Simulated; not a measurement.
# Nb2B3: a trial structure relaxed, part 3 of 3

Aim: relax a trial structure of Nb2B3 and see where it ends.

DFT PBE, scalar-relativistic, plane waves, PAW. The steps go on from the part before.

### Step 4. Spin check on a coarse mesh

The input, input.yaml:

```yaml
crystal:
  lattice:
    - [4.3358695693, 0.0, 0.0]
    - [-2.1679347846, 3.7549731945, 0.0]
    - [0.0, 0.0, 4.5754115368]
  atoms:
    - { symbol: Nb, position: [0.3333333333, 0.6666666667, 0.0], spin: 1.0 }
    - { symbol: Nb, position: [0.6666666667, 0.3333333333, 0.0], spin: 1.0 }
    - { symbol: B, position: [0.3333333333, 0.6666666667, 0.5] }
    - { symbol: B, position: [0.6666666667, 0.3333333333, 0.5] }
    - { symbol: B, position: [0.0, 0.0, 0.0] }
basis:
  ecutwfc: 420
kpoints:
  mp_grid: { grid: [6, 6, 4] }
hamiltonian:
  xc: pbe
scf:
  occupations: { method: gaussian, width: 0.1 }
  lower_state_search: "off"
output:
  forces: true
  stress: true
  eigenvalues: true
  populations: true
magnetization:
  spin_polarized: true
```

The run is started by

```bash
dft run input.yaml --threads 1 --pin off --max-ram 2560MiB --backend cpu --events-out ev --progress --plain --runs-dir out
```

The program printed (excerpt; [...] marks lines left out):

```text
[...]
SCF converged after 15 iterations
Magnetization: -0.0000 μB (17.5000 up, 17.5000 down)
Absolute magnetization: 0.0000 μB (∫|ρ↑−ρ↓|, with the PAW one-centre terms)
Spin contamination: 0.0000 ħ² per cell (⟨S²⟩ above its minimum at these occupations)
[...]
        0.000000       0.066846       0.000000
        0.000000       0.000000      -0.011400
  P = ⅓ Tr σ = 0.0408 GPa (0.408 kbar)
--- Band table (eV; the first three rows and the last of 42) ---
[... band rows left out ...]
[...]
--- Löwdin populations: 5 sites ---
  site symbol       q [e]    m [muB]
     0     Nb     12.6768    -0.0000
     1     Nb     12.6768    -0.0000
     2      B      3.1614    -0.0000
     3      B      3.1614    -0.0000
     4      B      3.2269    -0.0000
  spilling = 0.002763 (of n_electrons = 35.000000)
```

Wall time 6.5 s (1 thread of AMD EPYC 7R43 (Zen 3), shared host); peak memory 0.41 GiB.

Site by site:

```csv
atom,Löwdin electrons
Nb1,12.68
Nb2,12.68
B3,3.16
B4,3.16
B5,3.23
```

The same cell is solved with trial moments on Nb. The largest site moment that stays is 0.00 μB and the cell's total 0.00 μB. The workflow keeps spin only above 0.25 μB on a site, so the next run goes without spin.

### Step 5. Full relaxation

The end of the coarse run is made exact in the group found at a tolerance of 0.06 Å and reduced to its primitive cell.

The input, input.yaml:

```yaml
crystal:
  lattice:
    - [4.3358695693, 0.0, 0.0]
    - [-2.1679347846, 3.7549731945, 0.0]
    - [0.0, 0.0, 4.5754115368]
  atoms:
    - { symbol: Nb, position: [0.3333333333, 0.6666666667, 0.0] }
    - { symbol: Nb, position: [0.6666666667, 0.3333333333, 0.0] }
    - { symbol: B, position: [0.3333333333, 0.6666666667, 0.5] }
    - { symbol: B, position: [0.6666666667, 0.3333333333, 0.5] }
    - { symbol: B, position: [0.0, 0.0, 0.0] }
basis:
  ecutwfc: 420
kpoints:
  mp_grid: { grid: [12, 12, 8] }
hamiltonian:
  xc: pbe
scf:
  occupations: { method: gaussian, width: 0.1 }
output:
  forces: true
  stress: true
  eigenvalues: true
relax:
  adjacent_minimum: "off"
  f_tol: 0.01
  max_steps: 80
  cell: { stress_tol: 0.05 }
```

The run is started by

```bash
dft run input.yaml --threads 1 --pin off --max-ram 2560MiB --backend cpu --events-out ev --progress --plain --runs-dir out
```

The program printed:

```text
Warning: RAYON_NUM_THREADS=1 ignored (pool sized by the plan → 1); use --threads N
[... 9 set-up lines as earlier in the session ...]
Crystal: 5 atoms, lattice volume = 74.493 Å³
Basis set: ecut = 420 eV, 1461 PW (Γ), exchange–correlation on 60×60×64 points (8 copies of the dense FFT grid, shifted against one another)
Bands: 23, of which v1, the nominal top of the filled ones, is band 18 counted from 1 (17 counted from 0)
[... 1 set-up line as earlier in the session ...]
Space group: P6/mmm (ITA 191), of the structure as read, at distance tolerance 4.2e-5 Å
k-points: 95 of 1152
[... 8 set-up lines as earlier in the session ...]
SCF iter   1: F=—  HF=-9565.407305 eV  |F-HF|=—  |Δ(HF+E_count)|=         —  Δρ=6.71e-3  dr2=3.86e-2  ethr=1.77e-3  ⟨swp⟩=5.2  Hψ=9882  notcnv=0
preconditioner: auto → LDOS  [metal: Δε(μ)=0.011 eV  Ē_g=5.208 eV  σ=0.100 eV  W_gap=0.06  n_scr=20 (ndim 8)  ℏωp=18.8 eV  f_vac=0.018  D(μ)=2.60/eV (n_scr^D=20)  β→1.0]
SCF iter   2: F=—  HF=-9565.404333 eV  |F-HF|=—  |Δ(HF+E_count)|=   2.97e-3  Δρ=1.58e-3  dr2=2.57e-3  ethr=1.10e-4  ⟨swp⟩=2.3  Hψ=3746  notcnv=0
SCF iter   3: F=—  HF=-9565.403987 eV  |F-HF|=—  |Δ(HF+E_count)|=   3.46e-4  Δρ=4.39e-4  dr2=1.73e-4  ethr=7.33e-6  ⟨swp⟩=2.0  Hψ=3040  notcnv=0
SCF iter   4: F=—  HF=-9565.403988 eV  |F-HF|=—  |Δ(HF+E_count)|=   3.74e-7  Δρ=9.97e-5  dr2=5.15e-6  ethr=4.95e-7  ⟨swp⟩=2.0  Hψ=2858  notcnv=0
SCF iter   5: F=—  HF=-9565.404008 eV  |F-HF|=—  |Δ(HF+E_count)|=   2.07e-5  Δρ=1.47e-5  dr2=1.05e-7  ethr=1.47e-8  ⟨swp⟩=2.0  Hψ=2998  notcnv=0
SCF iter   6: F=-9565.404008 eV  HF=-9565.404008 eV  |F-HF|=2.21e-9  |Δ(HF+E_count)|=   6.47e-8  Δρ=2.75e-6  dr2=1.76e-9  ethr=2.86e-10  ⟨swp⟩=7.3  Hψ=8900  notcnv=0
SCF 1 converged in 6 iterations: F = -9565.404008 eV  dr2 = 1.76e-9
relax step   1: F+E_penalty+E_count = -9565.40400840 eV  Δ(F+E_penalty+E_count) = +0.000e0 eV  max|allowed force component| = 1.240e-16 eV/Å  Δτ_max = 0.0000 Å  P = +0.099 GPa  Ω = 74.493 Å³  (6 SCF iters, dr2 threshold 1.00e-7 eV, accepted)
Crystal: 5 atoms, lattice volume = 74.555 Å³
[... 2 set-up lines as earlier in the session ...]
iter 1 solved again at ethr=5.92e-7 eV; its pass at ethr=3.10e-3 eV (dr2=2.07e-4 eV) is discarded
SCF iter   1: F=—  HF=-9565.404157 eV  |F-HF|=—  |Δ(HF+E_count)|=         —  Δρ=3.70e-4  dr2=2.47e-4  ethr=5.92e-7  ⟨swp⟩=2.1  Hψ=11807  notcnv=0
preconditioner: auto → LDOS  [metal: Δε(μ)=0.023 eV  Ē_g=5.212 eV  σ=0.100 eV  W_gap=0.13  n_scr=20 (ndim 8)  ℏωp=18.7 eV  f_vac=0.015  D(μ)=2.63/eV (n_scr^D=20)  β→1.0]
SCF iter   2: F=—  HF=-9565.404135 eV  |F-HF|=—  |Δ(HF+E_count)|=   2.29e-5  Δρ=1.03e-4  dr2=1.48e-5  ethr=5.92e-7  ⟨swp⟩=2.0  Hψ=3049  notcnv=0
SCF iter   3: F=-9565.404132 eV  HF=-9565.404132 eV  |F-HF|=6.87e-8  |Δ(HF+E_count)|=   2.18e-6  Δρ=1.53e-5  dr2=1.72e-7  ethr=1.43e-9  ⟨swp⟩=4.2  Hψ=9882  notcnv=0
SCF 2 converged in 3 iterations: F = -9565.404132 eV  dr2 = 1.72e-7
relax step   2: F+E_penalty+E_count = -9565.40413236 eV  Δ(F+E_penalty+E_count) = -1.240e-4 eV  max|allowed force component| = 2.220e-16 eV/Å  Δτ_max = 0.0000 Å  P = -0.046 GPa  Ω = 74.555 Å³  energy of the carried Pulay correction = -3.142e-5 eV  (3 SCF iters, dr2 threshold 5.00e-7 eV, accepted)
Crystal: 5 atoms, lattice volume = 74.532 Å³
iter 1 solved again at ethr=2.18e-8 eV; its pass at ethr=3.10e-3 eV (dr2=7.64e-6 eV) is discarded
SCF iter   1: F=—  HF=-9565.404144 eV  |F-HF|=—  |Δ(HF+E_count)|=         —  Δρ=7.49e-5  dr2=9.10e-6  ethr=2.18e-8  ⟨swp⟩=2.2  Hψ=11839  notcnv=0
preconditioner: auto → LDOS  [metal: Δε(μ)=0.025 eV  Ē_g=5.213 eV  σ=0.100 eV  W_gap=0.14  n_scr=20 (ndim 8)  ℏωp=18.7 eV  f_vac=0.015  D(μ)=2.65/eV (n_scr^D=20)  β→1.0]
SCF iter   2: F=—  HF=-9565.404161 eV  |F-HF|=—  |Δ(HF+E_count)|=   1.70e-5  Δρ=1.78e-5  dr2=4.57e-7  ethr=2.18e-8  ⟨swp⟩=2.0  Hψ=3032  notcnv=0
SCF iter   3: F=-9565.404161 eV  HF=-9565.404161 eV  |F-HF|=1.97e-9  |Δ(HF+E_count)|=   6.33e-8  Δρ=2.04e-6  dr2=3.63e-9  ethr=2.00e-10  ⟨swp⟩=5.0  Hψ=7739  notcnv=0
SCF 3 converged in 3 iterations: F = -9565.404161 eV  dr2 = 3.63e-9
relax step   3: F+E_penalty+E_count = -9565.40416118 eV  Δ(F+E_penalty+E_count) = -2.882e-5 eV  max|allowed force component| = 1.314e-16 eV/Å  Δτ_max = 0.0000 Å  P = +0.002 GPa  Ω = 74.532 Å³  energy of the carried Pulay correction = -1.949e-5 eV  (3 SCF iters, dr2 threshold 7.00e-8 eV, accepted)
[... 1 set-up line as earlier in the session ...]
iter 1 solved again at ethr=9.36e-9 eV; its pass at ethr=3.10e-3 eV (dr2=3.28e-6 eV) is discarded
SCF iter   1: F=—  HF=-9565.404166 eV  |F-HF|=—  |Δ(HF+E_count)|=         —  Δρ=7.82e-6  dr2=5.32e-9  ethr=9.36e-9  ⟨swp⟩=4.0  Hψ=17208  notcnv=0
SCF iter   2: F=—  HF=-9565.404185 eV  |F-HF|=—  |Δ(HF+E_count)|=   1.91e-5  Δρ=1.03e-6  dr2=4.52e-10  ethr=1.52e-11  ⟨swp⟩=2.6  Hψ=4093  notcnv=0
SCF iter   3: F=-9565.404185 eV  HF=-9565.404185 eV  |F-HF|=7.46e-11  |Δ(HF+E_count)|=  1.07e-10  Δρ=2.24e-7  dr2=2.12e-11  ethr=1.00e-12  ⟨swp⟩=6.5  Hψ=9474  notcnv=0
SCF 4 converged in 3 iterations: F = -9565.404185 eV  dr2 = 2.12e-11
relax step   4: F+E_penalty+E_count = -9565.40418473 eV  Δ(F+E_penalty+E_count) = -2.355e-5 eV  max|allowed force component| = 1.332e-16 eV/Å  Δτ_max = 0.0000 Å  P = +0.002 GPa  Ω = 74.532 Å³  stress off target by 3.09e-3 GPa  SCF on the basis re-selected at this cell (its energy is not comparable with the rows above)  (3 SCF iters)
basis re-selected at this cell: Δ(F+E_penalty+E_count) = -2.355e-5 eV, ΔP = +0.000 GPa vs the last step (what re-selecting the basis moved, of the pressure what is left beyond the Pulay correction that the steps carried, after the strain that the cell walked since its last selection, with what the two solves' SCF thresholds leave and, on support functions, any second-order correction that the steps lacked; it is no measure of the basis error at this ecutwfc). This SCF's stress stands 3.09e-3 GPa from its target on what of the cell is left free (relax.cell.stress_tol is 5.00e-2 GPa) and its largest allowed force component is 1.33e-16 eV/Å (relax.f_tol is 1.00e-2 eV/Å): within both
SCF converged after 3 iterations
Free energy (F): -9565.404185 eV
Harris-Foulkes:  -9565.404185 eV  (|F-HF|=7.46e-11)
Internal energy: -9565.390950 eV  (E = F + TS)
E sigma→0 (E₀):  -9565.397567 eV
Entropy (-TS):   -0.013235 eV (-2.647 meV/atom)
Fermi energy:    10.593723 eV
--- Per-component energies (eV) ---
  E_band       = -281.749292
  E_kinetic    = 914.222366
  E_local      = -2471.389317  (includes V_loc(G=0)·N_el)
  E_nonlocal   = 282.154073
  E_hartree    = 874.353073
  E_xc         = -440.430862
  E_vxc        = -531.144628  (∫ρ·V_xc dr)
  E_paw        = -6382.986421  (= ΣΔE_a)
  E_vpaw       = -224.297893  (= ΣTr[D̂ρ^β])
  E_aug_tail   = 0.000009  (compensation charges beyond the density's cutoff)
  E_ewald      = -2341.313870
  E_smearing   = -0.013235  (= −TS)
  E_closure    = 0.000000  (closes the sum)
  Σ components = -9565.404185   (vs F -9565.404185, Δ=0.00e0)
--- Forces (eV/Å), atoms counted from 1 ---
  atom   1  Nb    -0.00000000    -0.00000000     0.00000000
  atom   2  Nb     0.00000000     0.00000000    -0.00000000
  atom   3  B      0.00000000    -0.00000000     0.00000000
  atom   4  B      0.00000000     0.00000000    -0.00000000
  atom   5  B     -0.00000000     0.00000000     0.00000000
  max |Σ_I F_I| component: 7.40e-17 eV/Å
--- Stress (GPa, compression-positive) ---
        0.003094       0.000000      -0.000000
        0.000000       0.003094      -0.000000
       -0.000000      -0.000000      -0.000232
  P = ⅓ Tr σ = 0.0020 GPa (0.020 kbar)
--- Band table (eV; the first three rows and the last of 95) ---
  k-point 0: bands = ["-44.2175", "-43.5692", "-21.0610", "-21.0610", "-20.1998", "-19.6619", "-19.3461", "-19.3461", "1.3910", "3.9546", "7.5114", "7.5574", "7.5574", "8.8842", "9.6491", "9.6491", "9.7693", "9.7693", "11.7816", "11.7816", "12.9692", "12.9692", "13.3328"]
  k-point 1: bands = ["-44.2175", "-43.5692", "-21.0609", "-21.0609", "-20.2007", "-19.6618", "-19.3460", "-19.3460", "1.5171", "3.9229", "7.5742", "7.5742", "7.6452", "8.5391", "8.9191", "8.9191", "10.5521", "10.5521", "11.9050", "11.9050", "12.5812", "12.5812", "12.8231"]
  k-point 2: bands = ["-44.2175", "-43.5692", "-21.0605", "-21.0605", "-20.2029", "-19.6615", "-19.3458", "-19.3458", "1.8791", "3.8015", "7.6169", "7.6169", "7.7710", "8.0440", "8.3165", "8.3165", "11.0942", "11.0942", "11.9571", "12.0080", "12.0080", "12.3687", "12.4484"]
  k-point 94: bands = ["-43.9015", "-43.9015", "-21.3156", "-20.2064", "-20.2064", "-19.9370", "-19.9370", "-19.0366", "3.8213", "4.8723", "4.8723", "5.8531", "7.7787", "7.7787", "8.9306", "8.9306", "10.0524", "10.0524", "10.3497", "11.0645", "11.0645", "12.5396", "13.1579"]
--- Relaxed structure (3 steps of the walk, 3 accepted, 1 SCFs on fresh bases) ---
  F+E_penalty+E_count = -9565.40418473 eV   max|allowed force component| = 1.332e-16 eV/Å   (the final SCF, on the basis selected at the relaxed cell)
  cell:  # Å, volume = 74.5317 Å³
    - [4.334231202734396, -2.8856634299350996e-11, -1.1907763693720349e-33]
    - [-2.1671156013422075, 3.753554327457597, 4.664828614162462e-34]
    - [-1.2565626920056973e-33, -1.9197485572309264e-34, 4.581275004573121]
  atoms:
    - { symbol: Nb, position: [0.3333333333333333, 0.6666666666666666, -1.9041895123663512e-35] }
    - { symbol: Nb, position: [0.6666666666666666, 0.33333333333333326, 2.0046263629502615e-36] }
    - { symbol: B, position: [0.3333333333333333, 0.6666666666666666, 0.5] }
    - { symbol: B, position: [0.6666666666666666, 0.33333333333333326, 0.5] }
    - { symbol: B, position: [-4.777209955270785e-36, 1.709670388765283e-35, -8.018505451801033e-36] }
```

It took 27 s on 1 thread of AMD EPYC 7R43 (Zen 3), shared host; peak memory 0.48 GiB.

Step by step:

```csv
step,energy from step 1 (eV/cell),largest force component (eV/Å),pressure (GPa),volume (Å³)
1,0.0000,0.0000,0.10,74.49
2,-0.0001,0.0000,-0.05,74.55
3,-0.0002,0.0000,0.00,74.53
4,-0.0002,0.0000,0.00,74.53
```

Step 1 is the start. Step 4 repeats the geometry before it on a plane-wave basis chosen anew for that cell, so its energy need not be comparable with the rows above.

|  | before | after | change |
| --- | --- | --- | --- |
| a (Å) | 4.336 | 4.334 | 0.0 % |
| b (Å) | 4.336 | 4.334 | 0.0 % |
| c (Å) | 4.575 | 4.581 | +0.1 % |
| volume (Å³/atom) | 14.90 | 14.91 | +0.1 % |
| shortest distance (Å) | 2.288 | 2.291 | +0.1 % |
| space group (0.01 Å) | P6/mmm | P6/mmm | same |

The run keeps the 24 symmetry operations of the start, so it could not have lowered the symmetry.

### Step 6. Results

This closing draws on all 3 parts. Changes of volume or cell count from the first structure of part 1.

| quantity | value |
| --- | --- |
| symmetry at the end (tolerance 0.05 Å) | space group P6/mmm (No. 191) |
| conventional cell | a = 4.334 Å, b = 4.334 Å, c = 4.581 Å, α = 90.00°, β = 90.00°, γ = 120.00° |
| volume | 14.91 Å³/atom |
| energy over the elements | +1.38 eV/atom |
| gap on the mesh | none (metal) |

**Reading.** The space group P6/mmm (No. 191) is kept, and the volume per atom grows by 36.0 % from the first guess. The formation energy is positive, so the separate elements lie lower. No finished test with a distortion of lower symmetry is shown, so the end may be a saddle point. Other magnetic orders were not searched.
